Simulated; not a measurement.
What does this script print? It uses the program's Python interface.

`md_cl2hin.py`
```python
# -*- coding: utf-8 -*-
"""Molecular dynamics of one Cl2HIn molecule."""

from dataclasses import dataclass

import dft as az
import numpy as np


@dataclass
class Settings:
    basis_set: str = "def2-SVP"
    xc: str = "PBE0"
    n_steps: int = 40
    temperature_k: int = 300


cfg = Settings()

geometry_ang = [
    ("Cl", (-1.7472, 0.6701, -0.9307)),
    ("In", (0.1452, 0.0704, -0.0326)),
    ("Cl", (0.4903, -2.0859, 0.0304)),
    ("H", (1.1672, 1.285, 0.9127)),
]
system = az.Crystal.molecule()
for symbol, xyz in geometry_ang:
    system = system.atom(symbol, xyz)

calc = system.calculation()
calc = calc.basis(gaussian=cfg.basis_set)
calc = calc.functional(cfg.xc)
symbols = [site.symbol for site in system.cartesian_sites]
start = np.array([site.position_ang for site in system.cartesian_sites], dtype=float)
r = calc.relax(force_tolerance=0.02).run(threads=1).report
end = np.array(r["positions_ang"])
minimum = az.Crystal.molecule()
for symbol, place in zip(symbols, end):
    minimum = minimum.atom(symbol, place.tolist())

# dynamics from the relaxed geometry
calc = (
    minimum.calculation()
    .basis(gaussian=cfg.basis_set)
    .functional(cfg.xc)
    .md("nve", timestep=0.5, steps=cfg.n_steps, temperature=cfg.temperature_k, initial_velocities="maxwell_boltzmann", seed=33)
)
frames = []
out = calc.session().plan().execute(on_event=lambda e: frames.append(e["data"]) if e["event"] == "md_step" else None)
print("t (fs)   E_pot (eV)      E_kin (eV)   T (K)   d(0-1) (A)")
for f in frames[::2]:
    xyz = np.array(f["positions_ang"])
    print(f"{f['time_fs']:6.2f} {f['lagrangian_ev']:14.5f} {f['e_kin_ev']:10.5f} {f['temperature_k']:8.1f} {np.linalg.norm(xyz[0] - xyz[1]):9.4f}")
kept = np.array([f["conserved_ev"] for f in frames])
print(f"conserved energy moves by at most {1000 * np.ptp(kept):.3f} meV")
```

```console
$ python md_cl2hin.py
t (fs)   E_pot (eV)      E_kin (eV)   T (K)   d(0-1) (A)
  0.00   -30221.73441    0.07756    300.0    2.3389
  1.00   -30221.73019    0.07337    283.8    2.3419
  2.00   -30221.71942    0.06267    242.4    2.3448
  3.00   -30221.70738    0.05074    196.3    2.3476
  4.00   -30221.70032    0.04374    169.2    2.3504
  5.00   -30221.70141    0.04479    173.3    2.3531
  6.00   -30221.70855    0.05183    200.5    2.3557
  7.00   -30221.71594    0.05913    228.7    2.3582
  8.00   -30221.71802    0.06118    236.6    2.3607
  9.00   -30221.71251    0.05570    215.4    2.3630
 10.00   -30221.70096    0.04421    171.0    2.3652
 11.00   -30221.68734    0.03066    118.6    2.3674
 12.00   -30221.67605    0.01942     75.1    2.3694
 13.00   -30221.67033    0.01373     53.1    2.3714
 14.00   -30221.67134    0.01471     56.9    2.3733
 15.00   -30221.67783    0.02116     81.8    2.3750
 16.00   -30221.68652    0.02977    115.2    2.3766
 17.00   -30221.69299    0.03618    140.0    2.3781
 18.00   -30221.69340    0.03656    141.4    2.3794
 19.00   -30221.68649    0.02969    114.8    2.3806
 20.00   -30221.67498    0.01827     70.7    2.3815
conserved energy moves by at most 0.266 meV
```

Total energies depend on the basis set; only differences at equal settings carry meaning. The trajectory is only some femtoseconds long, so its temperature is not equilibrated; where the script doesn't relax first, it starts from a rough generated geometry. def2 sets replace the cores of elements past krypton by effective core potentials. The temperature counts the internal degrees of freedom alone. Run time: 88 s on 1 thread of Arm Neoverse V2, on a shared host, peak memory 0.22 GiB.
